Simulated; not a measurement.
# Zn started in the widest void in zincblende MgS, 65 atoms, charge +2

How high is the barrier for this jump? The start is relaxed, a band joins it to the far end, and PBEsol and HSE06 are the levels used.

Program: an electronic-structure code, PAW, plane waves. These are calculated values, not measurements.

## Step 1: The starting cell

65 atoms (32 Mg, 32 S, 1 Zn); a = 11.303 Å, b = 11.303 Å, c = 11.303 Å, α = 90.00°, β = 90.00°, γ = 90.00°. All atoms were shaken off their sites by about 0.02 Å along each axis. Defect site 1: (0.375, 0.375, 0.375).

The runs, in order: (2) PBEsol relaxation at the single k point (¼, ¼, ¼), on 1 × NVIDIA GB200 with 8 threads of Arm Neoverse-V2; (3) HSE06 single point at the single k point (¼, ¼, ¼), on 1 × NVIDIA GB200 with 8 threads of Arm Neoverse-V2; (4) PBEsol band at the single k point (¼, ¼, ¼), on 1 × NVIDIA GB200 with 8 threads of Arm Neoverse-V2; (5) HSE06 single point at the single k point (¼, ¼, ¼), on 1 × NVIDIA GB200 with 8 threads of Arm Neoverse-V2.

## Step 2: PBEsol relaxation in the fixed cell

Contents of in.yaml:

```yaml
crystal:
  lattice:
    - [11.303065, 0.000000, 0.000000]
    - [0.000000, 11.303065, 0.000000]
    - [0.000000, 0.000000, 11.303065]
  atoms:
    - { symbol: Mg, position: [0.998627, 0.001085, 0.999781] }
    - { symbol: Mg, position: [0.000395, 0.002161, 0.499213] }
    - { symbol: Mg, position: [0.001307, 0.500997, 0.001499] }
    - { symbol: Mg, position: [0.001386, 0.497680, 0.498153] }
    - { symbol: Mg, position: [0.498452, 0.999615, 0.000447] }
    - { symbol: Mg, position: [0.498579, 0.999589, 0.500376] }
    - { symbol: Mg, position: [0.502842, 0.500942, 0.997684] }
    - { symbol: Mg, position: [0.498970, 0.499944, 0.497523] }
    - { symbol: Mg, position: [0.248851, 0.249143, 0.000563] }
    - { symbol: Mg, position: [0.247523, 0.249297, 0.498622] }
    - { symbol: Mg, position: [0.252586, 0.751570, 0.999539] }
    - { symbol: Mg, position: [0.249017, 0.749783, 0.502572] }
    - { symbol: Mg, position: [0.751688, 0.251135, 0.002863] }
    - { symbol: Mg, position: [0.752157, 0.249931, 0.502534] }
    - { symbol: Mg, position: [0.752279, 0.748965, 0.001635] }
    - { symbol: Mg, position: [0.746877, 0.749164, 0.499665] }
    - { symbol: Mg, position: [0.249941, 0.998317, 0.249925] }
    - { symbol: Mg, position: [0.248526, 0.999686, 0.751283] }
    - { symbol: Mg, position: [0.248969, 0.503556, 0.249169] }
    - { symbol: Mg, position: [0.249881, 0.499522, 0.750823] }
    - { symbol: Mg, position: [0.750491, 0.000609, 0.252000] }
    - { symbol: Mg, position: [0.751810, 0.998715, 0.750576] }
    - { symbol: Mg, position: [0.750078, 0.502856, 0.250678] }
    - { symbol: Mg, position: [0.752358, 0.499431, 0.753197] }
    - { symbol: Mg, position: [0.998248, 0.251457, 0.252111] }
    - { symbol: Mg, position: [0.001577, 0.249840, 0.749931] }
    - { symbol: Mg, position: [0.998790, 0.751650, 0.251067] }
    - { symbol: Mg, position: [0.001396, 0.747534, 0.750679] }
    - { symbol: Mg, position: [0.502511, 0.249489, 0.250862] }
    - { symbol: Mg, position: [0.498829, 0.250933, 0.751091] }
    - { symbol: Mg, position: [0.499125, 0.750123, 0.247743] }
    - { symbol: Mg, position: [0.498352, 0.750227, 0.748893] }
    - { symbol: S, position: [0.124126, 0.126578, 0.124718] }
    - { symbol: S, position: [0.126414, 0.123313, 0.629452] }
    - { symbol: S, position: [0.125252, 0.623810, 0.126423] }
    - { symbol: S, position: [0.121757, 0.622698, 0.626976] }
    - { symbol: S, position: [0.624659, 0.125200, 0.125529] }
    - { symbol: S, position: [0.622846, 0.127631, 0.625726] }
    - { symbol: S, position: [0.622540, 0.621995, 0.125029] }
    - { symbol: S, position: [0.625733, 0.627715, 0.624859] }
    - { symbol: S, position: [0.376192, 0.377056, 0.126219] }
    - { symbol: S, position: [0.377419, 0.378313, 0.624641] }
    - { symbol: S, position: [0.376812, 0.873852, 0.126827] }
    - { symbol: S, position: [0.374460, 0.877015, 0.626098] }
    - { symbol: S, position: [0.877559, 0.375044, 0.125673] }
    - { symbol: S, position: [0.875744, 0.375315, 0.624818] }
    - { symbol: S, position: [0.874849, 0.874690, 0.125972] }
    - { symbol: S, position: [0.875416, 0.877377, 0.625763] }
    - { symbol: S, position: [0.373558, 0.124529, 0.375947] }
    - { symbol: S, position: [0.373356, 0.123320, 0.876377] }
    - { symbol: S, position: [0.370807, 0.622324, 0.374368] }
    - { symbol: S, position: [0.377988, 0.621917, 0.874549] }
    - { symbol: S, position: [0.876285, 0.127764, 0.375315] }
    - { symbol: S, position: [0.876096, 0.124979, 0.875587] }
    - { symbol: S, position: [0.876006, 0.625989, 0.375488] }
    - { symbol: S, position: [0.875098, 0.628609, 0.876278] }
    - { symbol: S, position: [0.126002, 0.372528, 0.375221] }
    - { symbol: S, position: [0.123931, 0.379643, 0.876654] }
    - { symbol: S, position: [0.126094, 0.874957, 0.375168] }
    - { symbol: S, position: [0.125583, 0.873106, 0.874776] }
    - { symbol: S, position: [0.622900, 0.371020, 0.372541] }
    - { symbol: S, position: [0.624987, 0.379178, 0.873227] }
    - { symbol: S, position: [0.623866, 0.873917, 0.373491] }
    - { symbol: S, position: [0.623029, 0.873630, 0.877214] }
    - { symbol: Zn, position: [0.374305, 0.375956, 0.373787] }
  symmetry: { detect: false }
kpoints:
  mp_grid: { grid: [1, 1, 1], shift: [0.25, 0.25, 0.25] }
hamiltonian:
  xc: pbesol
total_charge: 2
scf:
  occupations: { method: fermi_dirac, width: 0.01 }
relax:
  f_tol: 0.03
  max_steps: 80
  escape_saddle: false
  adjacent_minimum: "off"
output:
  forces: true
  eigenvalues: true
  populations: true
  charged_corrections: { epsilon: 8 }
```

Launch:

```sh
dft run in.yaml --threads 8 --pin off --max-ram 118750MiB --runs-dir r --events-out ev --progress --plain --backend cuda --devices 0, --max-vram 170GiB
```

Only the run's report was kept, not its log:

```tsv
item	value
plane waves	28257
k points	1
bands	326
electrons	522
SCF iterations of the last step	8
free energy (eV)	-92881.7728
E at zero smearing (eV)	-92881.7728
Fermi energy (eV)	4.609
largest force (eV/Å)	0.025 on atom 41
monopole term (eV)	0.904
```

Wall time 4 s (1 × NVIDIA GB200 with 8 threads of Arm Neoverse-V2, shared host); peak host memory 2 GiB.

Recorded steps of the relaxation:

```tsv
accepted step	energy change (eV)	largest force component (eV/Å)	SCF cycles
1	0.000	1.759	7
2	-1.829	0.634	6
3	-2.144	0.174	6
4	-2.154	0.025	8
```

Largest shifts, less the median shift:

```tsv
atom	shift (Å)	dx	dy	dz
Mg8	0.346	0.196	0.184	0.218
Mg29	0.295	0.156	-0.174	-0.180
Mg10	0.291	-0.150	-0.167	0.185
Mg19	0.277	-0.168	0.145	-0.166
S35	0.210	-0.113	0.126	-0.124
S37	0.195	0.114	-0.112	-0.112
S49	0.185	0.019	0.184	-0.009
S40	0.183	0.108	0.085	0.121
```

Distances from the placed atom Zn65:

```tsv
atom	before (Å)	after (Å)	own shift (Å)
S41	2.798	2.629	0.181
S51	2.785	2.630	0.157
S61	2.810	2.637	0.167
S42	2.836	2.651	0.181
S57	2.807	2.660	0.167
S49	2.842	2.664	0.185
Mg19	2.464	2.753	0.278
Mg8	2.430	2.755	0.345
```

Spacing of the frontier levels at the single k point (¼, ¼, ¼): 2.71 eV (3.251 to 5.960 eV).

## Step 3: HSE06 on the final geometry

Contents of in.yaml:

```yaml
crystal:
  lattice:
    - [11.303065, 0.000000, 0.000000]
    - [0.000000, 11.303065, 0.000000]
    - [0.000000, 0.000000, 11.303065]
  atoms:
    - { symbol: Mg, position: [0.999476, 0.999689, 0.999973] }
    - { symbol: Mg, position: [0.996724, 0.996862, 0.498602] }
    - { symbol: Mg, position: [0.996613, 0.498393, 0.996879] }
    - { symbol: Mg, position: [0.002126, 0.500499, 0.500937] }
    - { symbol: Mg, position: [0.498115, 0.996856, 0.996890] }
    - { symbol: Mg, position: [0.500232, 0.002372, 0.501031] }
    - { symbol: Mg, position: [0.500614, 0.500640, 0.002871] }
    - { symbol: Mg, position: [0.516131, 0.516251, 0.516828] }
    - { symbol: Mg, position: [0.249223, 0.249376, 0.003008] }
    - { symbol: Mg, position: [0.234110, 0.234581, 0.515005] }
    - { symbol: Mg, position: [0.251482, 0.753561, 0.996810] }
    - { symbol: Mg, position: [0.249327, 0.747728, 0.501266] }
    - { symbol: Mg, position: [0.753358, 0.251584, 0.997072] }
    - { symbol: Mg, position: [0.747745, 0.249402, 0.501403] }
    - { symbol: Mg, position: [0.750155, 0.750283, 0.000299] }
    - { symbol: Mg, position: [0.753463, 0.753678, 0.498923] }
    - { symbol: Mg, position: [0.249341, 0.002327, 0.249770] }
    - { symbol: Mg, position: [0.251526, 0.996988, 0.753634] }
    - { symbol: Mg, position: [0.233932, 0.516441, 0.234533] }
    - { symbol: Mg, position: [0.249645, 0.500365, 0.748078] }
    - { symbol: Mg, position: [0.753176, 0.996772, 0.252118] }
    - { symbol: Mg, position: [0.750100, 0.999740, 0.750722] }
    - { symbol: Mg, position: [0.747973, 0.500774, 0.249918] }
    - { symbol: Mg, position: [0.753261, 0.498332, 0.754092] }
    - { symbol: Mg, position: [0.002012, 0.249519, 0.249745] }
    - { symbol: Mg, position: [0.996887, 0.251682, 0.753646] }
    - { symbol: Mg, position: [0.996582, 0.753563, 0.252084] }
    - { symbol: Mg, position: [0.999709, 0.750143, 0.750520] }
    - { symbol: Mg, position: [0.516151, 0.234193, 0.234984] }
    - { symbol: Mg, position: [0.500365, 0.249684, 0.748050] }
    - { symbol: Mg, position: [0.500652, 0.748206, 0.249693] }
    - { symbol: Mg, position: [0.498221, 0.753367, 0.754012] }
    - { symbol: S, position: [0.125015, 0.125246, 0.125747] }
    - { symbol: S, position: [0.115622, 0.115766, 0.634613] }
    - { symbol: S, position: [0.115053, 0.635033, 0.115464] }
    - { symbol: S, position: [0.125350, 0.624479, 0.625209] }
    - { symbol: S, position: [0.634588, 0.115345, 0.115656] }
    - { symbol: S, position: [0.624477, 0.125383, 0.625269] }
    - { symbol: S, position: [0.624682, 0.624754, 0.126026] }
    - { symbol: S, position: [0.635143, 0.635262, 0.635629] }
    - { symbol: S, position: [0.375007, 0.375214, 0.142048] }
    - { symbol: S, position: [0.375055, 0.375129, 0.609105] }
    - { symbol: S, position: [0.374916, 0.875169, 0.128353] }
    - { symbol: S, position: [0.374986, 0.875009, 0.622579] }
    - { symbol: S, position: [0.874989, 0.375196, 0.128370] }
    - { symbol: S, position: [0.874949, 0.375193, 0.622631] }
    - { symbol: S, position: [0.874848, 0.875147, 0.125272] }
    - { symbol: S, position: [0.875211, 0.875402, 0.625800] }
    - { symbol: S, position: [0.375114, 0.140836, 0.375177] }
    - { symbol: S, position: [0.374885, 0.128456, 0.875508] }
    - { symbol: S, position: [0.375238, 0.609179, 0.375508] }
    - { symbol: S, position: [0.374988, 0.621863, 0.875636] }
    - { symbol: S, position: [0.874861, 0.128289, 0.375519] }
    - { symbol: S, position: [0.875036, 0.124903, 0.875243] }
    - { symbol: S, position: [0.875057, 0.622234, 0.375599] }
    - { symbol: S, position: [0.874930, 0.625515, 0.875524] }
    - { symbol: S, position: [0.140519, 0.375479, 0.374975] }
    - { symbol: S, position: [0.128246, 0.375107, 0.875593] }
    - { symbol: S, position: [0.128243, 0.875028, 0.375543] }
    - { symbol: S, position: [0.124638, 0.875197, 0.875154] }
    - { symbol: S, position: [0.609161, 0.375367, 0.375735] }
    - { symbol: S, position: [0.621846, 0.375048, 0.875631] }
    - { symbol: S, position: [0.621908, 0.875208, 0.375666] }
    - { symbol: S, position: [0.625220, 0.875090, 0.875633] }
    - { symbol: Zn, position: [0.375878, 0.376535, 0.374597] }
  symmetry: { detect: false }
kpoints:
  mp_grid: { grid: [1, 1, 1], shift: [0.25, 0.25, 0.25] }
hamiltonian:
  xc: hse06
total_charge: 2
scf:
  occupations: { method: fermi_dirac, width: 0.01 }
output:
  forces: true
  eigenvalues: true
  populations: true
  charged_corrections: { epsilon: 8 }
  eigenstates: { kpoints: [[0.25, 0.25, 0.25]], e_range: [-6.0, 6.0], localisation: true }
```

Launch:

```sh
dft run in.yaml --threads 8 --pin off --max-ram 118750MiB --runs-dir r --events-out ev --progress --plain --backend cuda --devices 0, --max-vram 170GiB
```

Only the run's report was kept, not its log:

```tsv
item	value
plane waves	28257
k points	1
bands	326
electrons	522
SCF iterations	18
outer exchange loops	2
free energy (eV)	-93878.4846
E at zero smearing (eV)	-93878.4846
Fermi energy (eV)	4.539
largest force (eV/Å)	0.094 on atom 40
monopole term (eV)	0.904
```

Wall time 17 s (1 × NVIDIA GB200 with 8 threads of Arm Neoverse-V2, shared host); peak host memory 3.9 GiB.

Spacing of the frontier levels at the single k point (¼, ¼, ¼): 3.90 eV (2.587 to 6.484 eV).

The states next to the gap (eigenstates.tsv), from the top filled level:

```tsv
level (eV)	spin	filling	atoms sharing it	main element	its share	largest atom
-0.25	both	2.00	29.6	S	0.84	–
-0.24	both	2.00	18.7	S	0.83	–
-0.10	both	2.00	32.0	S	0.85	–
-0.10	both	2.00	24.9	S	0.85	–
-0.10	both	2.00	25.6	S	0.85	–
0.00	both	2.00	34.2	S	0.86	–
0.00	both	2.00	34.1	S	0.86	–
3.90	both	0.00	7.8	S	0.42	Zn65 (0.32)
```

The largest force by HSE06 is only 0.09 eV/Å (on S40), so the positions lie close to this level's own in this cell.

[end of part 1 of 2]
